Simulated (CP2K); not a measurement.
# CH3AlI (SMILES [CH3][Al][I]) at GFN1-xTB

Aim: the vertical ionisation energy of CH3AlI at GFN1-xTB, from 2 runs. 

The calculation is run with CP2K 2026.2.

## Step 1: The structure to begin with

CH3AlI: 6 atoms, total charge 0, spin state doublet. As SMILES, `[CH3][Al][I]`. The shape comes from GFN2-xTB, which is rough for such elements, and wasn't checked as a minimum.

Bond lengths: C1–Al2 2.010 Å, Al2–I3 2.568 Å, C1–H4 1.097 Å, C1–H5 1.097 Å, C1–H6 1.097 Å. Angles: C1–Al2–I3 129.2°, Al2–C1–H4 112.8°, Al2–C1–H5 112.8°, Al2–C1–H6 110.2°, H4–C1–H5 106.7°, H4–C1–H6 107.0°, H5–C1–H6 106.9°.

## Step 2: Energy and forces at GFN1-xTB

The input, run.inp:

```
&GLOBAL
   PROJECT run
   RUN_TYPE ENERGY_FORCE
   PRINT_LEVEL MEDIUM
&END GLOBAL

&FORCE_EVAL
   METHOD Quickstep
   &DFT
      MULTIPLICITY 2
      UKS T
      &QS
         METHOD XTB
         EPS_DEFAULT 1.0E-10
         &XTB
            GFN_TYPE TBLITE
            &TBLITE
               METHOD GFN1
            &END TBLITE
            CHECK_ATOMIC_CHARGES F
         &END XTB
      &END QS
      &POISSON
         PERIODIC NONE
         POISSON_SOLVER ANALYTIC
      &END POISSON
      &SCF
         SCF_GUESS ATOMIC
         EPS_SCF 1.0E-07
         MAX_SCF 150
         ADDED_MOS 2
         &DIAGONALIZATION
            ALGORITHM STANDARD
         &END DIAGONALIZATION
         &MIXING
            METHOD DIRECT_P_MIXING
            ALPHA 0.4
         &END MIXING
         &SMEAR ON
            METHOD FERMI_DIRAC
            ELECTRONIC_TEMPERATURE [K] 300
         &END SMEAR
      &END SCF
      &PRINT
         &MOMENTS
            PERIODIC F
            REFERENCE COM
            MAX_MOMENT 1
         &END MOMENTS
         &MO ON
            ENERGIES T
            OCCUPATION_NUMBERS T
            NDIGITS 6
            &EACH
               QS_SCF 0
            &END EACH
            ADD_LAST NUMERIC
         &END MO
         &HIRSHFELD OFF
         &END HIRSHFELD
      &END PRINT
   &END DFT
   &SUBSYS
      &CELL
         ABC 15.4 15.4 14.9
         PERIODIC NONE
      &END CELL
      &COORD
         UNIT bohr
         C     -0.9782545     0.9898763    -0.6119878
         Al     1.1373695    -2.1613554    -0.4655718
         I      4.0931090    -3.7085308     3.0594288
         H      0.1505734     2.7232654    -0.4842234
         H     -2.3852879     1.0829831     0.9068418
         H     -2.0175094     1.0737613    -2.4044686
      &END COORD
      &TOPOLOGY
         &CENTER_COORDINATES
         &END CENTER_COORDINATES
      &END TOPOLOGY
   &END SUBSYS
   &PRINT
      &FORCES ON
      &END FORCES
   &END PRINT
&END FORCE_EVAL
```

Launch:

```sh
OMP_NUM_THREADS=1 cp2k.psmp run.inp > run.out
```

What it wrote:

```text
CP2K| version string:                                       CP2K version 2026.2
[...]
 GLOBAL| Method name                                                        CP2K
[...]
 GLOBAL| Run type                                                   ENERGY_FORCE
[...]
                             - Atoms:                                          6
[...]
                             - Spherical basis functions:                     28
[...]
 Number of electrons:                                                          9
[...]
  *** SCF run converged in    13 steps ***
[...]
  Fermi energy:                                                -0.32126721002766
[...]
 TB_DIPOLE| Moment [Debye]         -0.26477067      -0.06753080      -0.55462793
 TB_DIPOLE| Derivative [a.u.]       0.00000000       0.00000000       0.00000000
[...]
 ENERGY| Total FORCE_EVAL ( QS ) energy [hartree]             -8.982099383814635
 FORCES| Atomic forces [hartree/bohr]
 FORCES|   Atom     x               y               z               |f|
 FORCES|      1 -1.58535021E-02  2.52240698E-02  8.69646666E-04   2.98050921E-02
 FORCES|      2  8.09350334E-03 -2.20105303E-02 -1.10113223E-02   2.59078649E-02
 FORCES|      3  3.68389112E-03  1.20981741E-03  8.04343953E-03   8.92925705E-03
 FORCES|      4  2.98599444E-03 -1.28786694E-03 -1.11091752E-04   3.25378325E-03
 FORCES|      5  4.33922263E-04 -2.94797172E-03  1.35805659E-03   3.27462112E-03
 FORCES|      6  6.56190918E-04 -1.87518252E-04  8.51271302E-04   1.09106024E-03
 FORCES| Sum     1.18178037E-17 -6.31276715E-17 -1.06685494E-16
 FORCES| Total atomic force                                       1.24525331E-16
[...]
```

Wall time 0.3 s (1 thread of Arm Neoverse V1, shared host).

## Step 3: The singlet cation at the same level

The input, gas.inp:

```
&FORCE_EVAL
  METHOD Quickstep
  &DFT
    CHARGE 1
    MULTIPLICITY 1
    &QS
      METHOD XTB
      EPS_DEFAULT 1.0E-10
      &XTB
        GFN_TYPE TBLITE
        &TBLITE
          METHOD GFN1
        &END TBLITE
        CHECK_ATOMIC_CHARGES F
      &END XTB
    &END QS
    &POISSON
      PERIODIC NONE
      POISSON_SOLVER ANALYTIC
    &END POISSON
    &SCF
      SCF_GUESS ATOMIC
      EPS_SCF 1.0E-07
      MAX_SCF 150
      ADDED_MOS 8
      &DIAGONALIZATION
        ALGORITHM STANDARD
      &END DIAGONALIZATION
      &MIXING
        METHOD DIRECT_P_MIXING
        ALPHA 0.4
      &END MIXING
    &END SCF
    &PRINT
      &MOMENTS
        PERIODIC F
        REFERENCE COM
        MAX_MOMENT 1
      &END MOMENTS
      &MO ON
        ENERGIES T
        OCCUPATION_NUMBERS T
        NDIGITS 6
        &EACH
          QS_SCF 0
        &END EACH
        ADD_LAST NUMERIC
      &END MO
      &HIRSHFELD OFF
      &END HIRSHFELD
    &END PRINT
  &END DFT
  &SUBSYS
    &CELL
      ABC [angstrom] 15.4 15.4 14.9
      PERIODIC NONE
    &END CELL
    &COORD
      UNIT bohr
      C     -0.9782545     0.9898763    -0.6119878
      Al     1.1373695    -2.1613554    -0.4655718
      I      4.0931090    -3.7085308     3.0594288
      H      0.1505734     2.7232654    -0.4842234
      H     -2.3852879     1.0829831     0.9068418
      H     -2.0175094     1.0737613    -2.4044686
    &END COORD
    &TOPOLOGY
      &CENTER_COORDINATES
      &END CENTER_COORDINATES
    &END TOPOLOGY
  &END SUBSYS
  &PRINT
    &FORCES ON
    &END FORCES
  &END PRINT
&END FORCE_EVAL

&GLOBAL
  PROJECT_NAME gas
  RUN_TYPE ENERGY_FORCE
  PRINT_LEVEL MEDIUM
&END GLOBAL
```

Launch:

```sh
OMP_NUM_THREADS=1 cp2k.psmp gas.inp > gas.out
```

What it wrote:

```text
CP2K| version string:                                       CP2K version 2026.2
[...]
 GLOBAL| Method name                                                        CP2K
[...]
 GLOBAL| Run type                                                   ENERGY_FORCE
[...]
                             - Atoms:                                          6
[...]
                             - Spherical basis functions:                     28
[...]
 Number of electrons:                                                         16
[...]
  *** SCF run converged in    13 steps ***
[...]
  Fermi energy:                                                -0.58707226756100
[...]
 TB_DIPOLE| Moment [Debye]         -5.57937804       4.18786423      -5.17898519
 TB_DIPOLE| Derivative [a.u.]       0.00000000       0.00000000       0.00000000
[...]
 ENERGY| Total FORCE_EVAL ( QS ) energy [hartree]             -8.542438780518193
 FORCES| Atomic forces [hartree/bohr]
 FORCES|   Atom     x               y               z               |f|
 FORCES|      1 -6.93065274E-03 -9.77640238E-04 -1.34751079E-02   1.51844743E-02
 FORCES|      2  9.57099885E-03  1.29103766E-02  3.22275067E-02   3.60124150E-02
 FORCES|      3 -1.47511050E-02  3.87073532E-03 -2.20650753E-02   2.68224764E-02
 FORCES|      4  8.34097589E-03 -5.90676776E-03  9.46673225E-05   1.02210932E-02
 FORCES|      5  3.13860272E-03 -9.21399371E-03  2.98712566E-03   1.01819167E-02
 FORCES|      6  6.31180326E-04 -6.82710215E-04  2.30883389E-04   9.58013038E-04
 FORCES| Sum     4.01154804E-18 -2.75387352E-17  9.56808417E-18
 FORCES| Total atomic force                                       2.94282634E-17
[...]
```

Wall time 0.28 s (1 thread of Arm Neoverse V1, shared host).

## Step 4: Outcome

At GFN1-xTB:

| quantity | value |
| --- | --- |
| doublet CH3AlI: total energy | -8.98210 Eh |
| doublet CH3AlI: dipole moment (from atomic charges alone) | 0.62 D |
| doublet CH3AlI: HOMO energy (highest over α and β) | -8.92 eV |
| doublet CH3AlI: LUMO energy (lowest over α and β) | -8.56 eV |
| doublet CH3AlI: largest force on an atom | 1.533 eV/Å |
| singlet cation: total energy | -8.54244 Eh |
| singlet cation: HOMO energy | -17.70 eV |
| singlet cation: LUMO energy | -15.08 eV |
| singlet cation: HOMO–LUMO gap | 2.62 eV |
| singlet cation: largest force on an atom | 1.852 eV/Å |
| vertical ionisation energy (to the singlet cation) | 11.964 eV |

In words: The vertical ionisation energy comes to 11.96 eV (1154 kJ/mol). The largest force (doublet CH3AlI) is 1.53 eV/Å: the shape isn't a stationary point for this species at this level. Only the singlet of the ionised species was computed; a triplet could lie lower. xTB total energies overstate such differences by several eV unless an empirical shift is taken off; none is applied here. The dipole (doublet CH3AlI) comes from point charges on the atoms alone, without atomic dipoles, so it is partial.
